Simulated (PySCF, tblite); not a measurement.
# C₅H₆BCl₂N: geometry, infrared bands and NMR shifts

Wanted: the infrared bands and NMR shifts of C₅H₆BCl₂N (`C/C=C(/CC#N)B(Cl)Cl`), by calculation.

Computed with tblite 0.8.0 and PySCF 2.14.0, with density-fitted response routines of our own, on a single molecule in the gas phase. Atoms are numbered from 0 throughout.

## 1. The molecule as given

15 atoms, charge 0, multiplicity 1; geometry from: force field or distance geometry start.

Bonds of the start (Å): C0–C1 1.51, C1–C2 1.31, C2–C3 1.50, C3–C4 1.47, C4–N5 1.16, C2–B6 1.56, B6–Cl7 1.86, B6–Cl8 1.85, C0–H9 1.11, C0–H10 1.10, C0–H11 1.10, C1–H12 1.09, C3–H13 1.13, C3–H14 1.09.

## 2. Optimising the geometry with GFN2-xTB

The job: settings as JSON, then the geometry in Å.

```
{"job": {"kind": "relax", "xc": "GFN2-xTB", "basis": "xTB"}, "charge": 0, "multiplicity": 1}
C      2.117800     0.393900     0.395300
C      1.013100    -0.607300     0.181800
C     -0.157300    -0.162300    -0.210500
C     -1.298000    -1.106400    -0.445000
C     -2.389700    -0.738700     0.465200
N     -3.266500    -0.452000     1.168700
B     -0.394100     1.360900    -0.464900
Cl    -0.859800     2.540500     0.889700
Cl    -0.758500     1.914400    -2.193100
H      2.972000    -0.195900     0.797500
H      2.448600     0.845400    -0.551200
H      1.847100     1.139700     1.157400
H      1.214700    -1.663500     0.386200
H     -0.884300    -2.105200    -0.111800
H     -1.609500    -1.155500    -1.487200
```

On the command line:

```bash
$ OMP_NUM_THREADS=1 python probes_run.py task.json out
```

One launch serves the whole session: the jobs run in the order shown.

The log of the run:

```text
step      E/eV     max force
  0    -734.59462    2.271
  1    -734.77145    5.885
  2    -734.93712    2.717
  3    -735.09087    0.849
  4    -735.12476    0.587
  5    -735.14575    0.444
  6    -735.15856    0.346
  7    -735.16660    0.219
  8    -735.17230    0.201
  9    -735.17605    0.179
 10    -735.17902    0.122
 11    -735.18108    0.089
 12    -735.18250    0.099
 13    -735.18360    0.091
 14    -735.18454    0.073
 15    -735.18529    0.068
 16    -735.18592    0.060
 17    -735.18655    0.057
 18    -735.18719    0.067
 19    -735.18774    0.055
 20    -735.18826    0.062
 21    -735.18888    0.070
 22    -735.18978    0.083
 23    -735.19092    0.112
 24    -735.19217    0.117
 25    -735.19361    0.102
 26    -735.19570    0.113
 27    -735.19888    0.173
 28    -735.20267    0.178
 29    -735.20588    0.111
 30    -735.20777    0.113
 31    -735.20920    0.126
 32    -735.21109    0.219
 33    -735.21401    0.175
 34    -735.21788    0.132
 35    -735.22060    0.154
 36    -735.22249    0.141
 37    -735.22555    0.173
 38    -735.22826    0.154
 39    -735.23122    0.125
 40    -735.23361    0.131
 41    -735.23689    0.152
 42    -735.23976    0.152
 43    -735.24380    0.151
 44    -735.24672    0.138
 45    -735.25207    0.185
 46    -735.25498    0.189
 47    -735.25908    0.191
 48    -735.26187    0.132
 49    -735.26456    0.124
 50    -735.26598    0.116
 51    -735.26896    0.126
 52    -735.27154    0.139
 53    -735.27403    0.142
 54    -735.27541    0.149
 55    -735.27719    0.113
 56    -735.27886    0.086
 57    -735.28068    0.076
 58    -735.28178    0.090
 59    -735.28355    0.119
 60    -735.28559    0.129
 61    -735.28800    0.100
 62    -735.28967    0.109
 63    -735.29081    0.108
 64    -735.29194    0.105
 65    -735.29271    0.116
 66    -735.29362    0.112
 67    -735.29466    0.074
 68    -735.29543    0.038
 69    -735.29595    0.044
 70    -735.29626    0.042
 71    -735.29656    0.044
 72    -735.29683    0.038
 73    -735.29713    0.037
 74    -735.29746    0.044
 75    -735.29786    0.048
 76    -735.29828    0.050
 77    -735.29867    0.059
 78    -735.29906    0.052
 79    -735.29963    0.073
 80    -735.30063    0.106
 81    -735.30196    0.110
 82    -735.30334    0.089
 83    -735.30429    0.115
 84    -735.30481    0.069
 85    -735.30514    0.056
 86    -735.30566    0.059
 87    -735.30606    0.078
 88    -735.30639    0.056
 89    -735.30666    0.038
 90    -735.30690    0.047
 91    -735.30709    0.039
 92    -735.30724    0.038
 93    -735.30732    0.030
 94    -735.30744    0.024
 95    -735.30756    0.040
 96    -735.30768    0.046
 97    -735.30783    0.044
 98    -735.30804    0.049
 99    -735.30835    0.048
100    -735.30868    0.062
101    -735.30892    0.046
102    -735.30906    0.036
103    -735.30917    0.049
104    -735.30929    0.019
105    -735.30939    0.088
106    -735.30947    0.027
107    -735.30954    0.027
108    -735.30961    0.049
109    -735.30981    0.088
110    -735.31013    0.106
111    -735.31057    0.088
112    -735.31092    0.053
113    -735.31120    0.044
114    -735.31145    0.058
115    -735.31167    0.058
116    -735.31184    0.051
117    -735.31196    0.024
118    -735.31208    0.028
119    -735.31222    0.074
120    -735.31237    0.047
121    -735.31251    0.047
122    -735.31261    0.030
123    -735.31270    0.029
124    -735.31280    0.048
125    -735.31297    0.057
126    -735.31317    0.043
127    -735.31337    0.034
128    -735.31354    0.039
129    -735.31369    0.043
130    -735.31377    0.028
131    -735.31383    0.019
132    -735.31385    0.016
133    -735.31387    0.013
134    -735.31388    0.009
```

The steps of the relaxation: (not every step is listed)

```csv
step,energy from step 0 (eV),largest force (eV/Å)
0,0.0000,2.2714
1,-0.1768,5.8847
2,-0.3425,2.7165
3,-0.4963,0.8488
4,-0.5301,0.5865
5,-0.5511,0.4435
6,-0.5639,0.3464
7,-0.5720,0.2190
8,-0.5777,0.2007
20,-0.5936,0.0620
32,-0.6165,0.2194
44,-0.6521,0.1384
56,-0.6842,0.0863
68,-0.7008,0.0376
80,-0.7060,0.1056
92,-0.7126,0.0381
104,-0.7147,0.0190
116,-0.7172,0.0510
128,-0.7189,0.0391
129,-0.7191,0.0431
130,-0.7192,0.0280
131,-0.7192,0.0185
132,-0.7192,0.0158
133,-0.7192,0.0128
134,-0.7193,0.0088
```

Distances of close pairs at the start and the end, largest changes first:

```csv
bond,before (Å),after (Å),change (Å)
B6–Cl7,1.856,1.720,-0.136
B6–Cl8,1.851,1.731,-0.120
C3–H13,1.131,1.093,-0.039
C1–C2,1.312,1.345,+0.033
C0–H9,1.113,1.086,-0.027
C3–C4,1.468,1.443,-0.025
C2–C3,1.499,1.524,+0.025
C0–C1,1.506,1.487,-0.019
```

The next job starts from the end point, and lists it.

## 3. Harmonic vibrations with GFN2-xTB

The job: settings as JSON, then the geometry in Å.

```
{"job": {"kind": "ir", "xc": "GFN2-xTB", "basis": "xTB"}, "charge": 0, "multiplicity": 1}
C      2.128269     0.331936     0.686357
C      0.945909    -0.474168     0.283020
C     -0.181796    -0.035216    -0.304381
C     -1.262529    -1.069254    -0.595381
C     -2.278454    -0.986143     0.425934
N     -3.059620    -0.911587     1.256556
B     -0.523098     1.437690    -0.672658
Cl     0.526301     2.765310    -0.367502
Cl    -2.031802     1.801345    -1.440228
H      2.888010    -0.302920     1.133351
H      2.558307     0.845667    -0.172155
H      1.843606     1.100038     1.403810
H      1.024931    -1.535044     0.495304
H     -0.850730    -2.081304    -0.590713
H     -1.731718    -0.878361    -1.563224
```

The log of the run:

```text
mode    cm-1     km/mol
  1      15.8      0.37
  2      24.9      3.42
  3      92.6      3.65
  4     122.6      2.46
  5     170.1      2.50
  6     221.9      0.12
  7     234.2      6.73
  8     247.6      2.42
  9     276.2      0.45
 10     330.2      3.23
 11     381.3      2.17
 12     449.7      6.19
 13     466.6      2.40
 14     536.0     15.63
 15     629.2      8.00
 16     766.6    101.82
 17     809.3     17.42
 18     882.7     19.78
 19     918.6     77.11
 20     987.0     10.64
 21    1019.9      0.95
 22    1043.1     21.71
 23    1101.4     13.25
 24    1122.5     19.97
 25    1182.5     32.95
 26    1253.5     17.59
 27    1336.4     10.07
 28    1399.8      9.57
 29    1417.5     28.36
 30    1461.2     15.51
 31    1467.6     12.83
 32    1627.4    119.22
 33    2412.2    191.46
 34    2967.0     11.75
 35    2976.0      7.12
 36    3009.7      7.17
 37    3020.1      1.92
 38    3031.3     35.44
 39    3055.1     27.49
```

The strongest bands and the atoms that carry them (share of the mass-weighted mode):

```csv
cm⁻¹,km/mol,atoms
767,101.8,B6 82 %
919,77.1,"C3 29 %, B6 24 %, H13 22 %, H14 15 %"
1182,33.0,"C2 28 %, H12 16 %, C1 12 %, H13 11 %"
1418,28.4,"H13 44 %, H14 42 %"
1627,119.2,"C1 51 %, C2 44 %"
2412,191.5,"C4 60 %, N5 39 %"
3031,35.4,"H12 47 %, H11 23 %, H10 22 %"
3055,27.5,H9 90 %
```

## 4. Nuclear shieldings: PBE0/pcSseg-1

Same as in step 3 but for these lines:

```diff
@@ -1,2 +1,2 @@
-{"job": {"kind": "ir", "xc": "GFN2-xTB", "basis": "xTB"}, "charge": 0, "multiplicity": 1}
+{"job": {"kind": "nmr", "xc": "PBE0", "basis": "pcSseg-1"}, "charge": 0, "multiplicity": 1}
 C      2.128269     0.331936     0.686357
```

With the program's defaults for keys left out, this is: GIAO PBE0/pcSseg-1 NMR shielding, non-relativistic, gas phase.

The log of the run:

```text
coarse grid: 14552 points
cycle   1  E = -1193.3755457712  dE =  1.264e+00  |g| = 5.042e-01  |ddm| = 3.649e+00
cycle   2  E = -1193.2387438879  dE =  1.368e-01  |g| = 9.490e-01  |ddm| = 1.210e+00
cycle   3  E = -1193.4362283224  dE = -1.975e-01  |g| = 1.648e-01  |ddm| = 7.832e-01
cycle   4  E = -1193.4422222679  dE = -5.994e-03  |g| = 4.086e-02  |ddm| = 1.432e-01
cycle   5  E = -1193.4425703087  dE = -3.480e-04  |g| = 1.177e-02  |ddm| = 3.795e-02
cycle   6  E = -1193.4426007551  dE = -3.045e-05  |g| = 3.642e-03  |ddm| = 1.108e-02
cycle   7  E = -1193.4426034331  dE = -2.678e-06  |g| = 1.749e-03  |ddm| = 4.499e-03
final grid: 133968 points
cycle   8  E = -1193.4909161999  dE = -4.237e-05  |g| = 7.820e-03  |ddm| = 2.974e-02
cycle   9  E = -1193.4909094928  dE =  6.707e-06  |g| = 8.927e-03  |ddm| = 1.431e-02
cycle  10  E = -1193.4909297417  dE = -2.025e-05  |g| = 2.025e-03  |ddm| = 8.790e-03
cycle  11  E = -1193.4909307215  dE = -9.798e-07  |g| = 4.574e-04  |ddm| = 1.979e-03
cycle  12  E = -1193.4909307651  dE = -4.361e-08  |g| = 1.246e-04  |ddm| = 4.364e-04
cycle  13  E = -1193.4909307676  dE = -2.533e-09  |g| = 7.023e-05  |ddm| = 1.282e-04
cycle  14  E = -1193.4909307686  dE = -9.918e-10  |g| = 1.898e-05  |ddm| = 5.890e-05
converged SCF energy = -1193.4909307686

GIAO shielding tensors (ppm)
atom      isotropic    diamagn.    paramagn.     s11        s22        s33       span
  0 C      164.481     247.754     -83.272    150.469    168.001    174.975     24.506
  1 C       16.564     255.024    -238.460    -99.369      7.786    141.276    240.645
  2 C       46.994     260.475    -213.481    -65.011     48.941    157.051    222.062
  3 C      158.046     247.356     -89.311    144.034    155.852    174.251     30.217
  4 C       63.991     260.552    -196.562    -51.857    -48.605    292.434    344.290
  5 N      -34.275     339.593    -373.869   -206.113   -183.424    286.711    492.824
  6 B       48.559     191.181    -142.622     25.673     34.556     85.446     59.773
  7 Cl     663.289    1148.596    -485.306    424.727    653.407    911.733    487.006
  8 Cl     672.129    1147.795    -475.666    405.282    726.639    884.467    479.184
  9 H       29.591      28.242       1.349     25.029     27.977     35.766     10.737
 10 H       29.142      29.454      -0.312     24.500     29.714     33.212      8.712
 11 H       28.951      29.872      -0.921     24.368     29.826     32.659      8.290
 12 H       24.183      33.313      -9.130     21.245     21.771     29.534      8.290
 13 H       29.008      29.249      -0.241     25.056     27.738     34.229      9.174
 14 H       28.080      28.372      -0.292     24.467     28.329     31.445      6.979
```

Run time: 65 s. Hardware: 1 thread of Arm Neoverse N1, shared host; peak memory 0.86 GiB.

Shifts follow as δ = σ(reference) − σ, with reference shieldings (ppm) from runs at the same level and on the same kind of geometry: 1H TMS 31.72, 13C TMS 186.9, 15N NH3 267.7, 11B BF3·OEt2 100.1, 35Cl HCl 950. The references are single molecules in the gas phase, so shifts against H2O, NH3, PH3, H3PO4 or CFCl3 are not on the usual liquid scales and can be off by tens of ppm. Atoms listed in one row are averaged.

```csv
atoms,environment,σ (ppm),δ (ppm),δ scaled to CDCl3
C1,alkene CH,16.6,170.4,164.4
C2,fully substituted alkene carbon,47.0,139.9,134.7
C4,nitrile carbon,64.0,122.9,118.1
C3,allylic sp3 CH2,158.0,28.9,26.3
C0,allylic methyl carbon,164.5,22.4,20.0
H12,hydrogen on an alkene CH,24.18,7.53,7.21
"H13, H14",hydrogen on an allylic sp3 CH2,28.54,3.17,3.10
"H9, H10, H11",hydrogen on an allylic methyl carbon,29.23,2.49,2.45
N5,nitrile nitrogen,-34.3,302.0,–
B6,"boron bonded to C, 2 Cl",48.6,51.5,–
"Cl7, Cl8",chlorine bonded to B,668,282,–
```

The scaled column applies a straight-line fit of computed shieldings to shifts measured in CDCl3, with any fitted terms for Cl, Br or S neighbours (root-mean-square error 0.16 ppm for H, 1.9 ppm for C).

The run also stored atomic charges by several schemes (e):

```csv
atoms,Mulliken,IAO,Hirshfeld,ESP fit
C0,-0.22,-0.44,-0.12,-0.44
C1,-0.12,-0.05,0.01,-0.04
C2,-0.43,-0.15,-0.09,0.11
C3,-0.14,-0.29,-0.05,-0.64
C4,0.06,0.14,0.07,0.52
N5,-0.24,-0.25,-0.23,-0.50
B6,0.56,0.10,0.15,0.18
"Cl7, Cl8",-0.18,-0.03,-0.03,-0.10
```

Mayer bond orders: C0–C1 1.09, C1–C2 1.80, C2–C3 1.05, C3–C4 0.99, C4–N5 3.05, C2–B6 0.99, B6–Cl7 1.14, B6–Cl8 1.12.

## 5. Outcome

| quantity | value |
| --- | --- |
| strongest single infrared mode (GFN2-xTB) | 2412 cm⁻¹, 191 km/mol |
| zero-point energy (GFN2-xTB) | 63.6 kcal/mol |
| 13C shifts against TMS (PBE0/pcSseg-1) | 170.4, 139.9, 122.9, 28.9, 22.4 ppm |
| 1H shifts against TMS (PBE0/pcSseg-1, means over atoms taken as alike) | 7.53, 3.17, 2.49 ppm |
| 15N shifts against NH3 (PBE0/pcSseg-1) | 302.0 ppm |
| 11B shifts against BF3·OEt2 (PBE0/pcSseg-1) | 51.5 ppm |
| 35Cl shifts against HCl (PBE0/pcSseg-1, means over atoms taken as alike) | 282 ppm |

Over 134 steps the energy fell by 0.719 eV; of the close pairs, B6–Cl7 changed most, 1.856 to 1.720 Å. No mode is imaginary among the 39: a minimum at this level. The strongest single mode, at 2412 cm⁻¹, moves mainly C4 and N5. Unscaled tight-binding wavenumbers are off by several per cent, some by more. Its intensities can rank the bands wrongly. H12 (hydrogen on an alkene CH) lies farthest downfield among hydrogen, at 7.53 ppm; olefinic region.
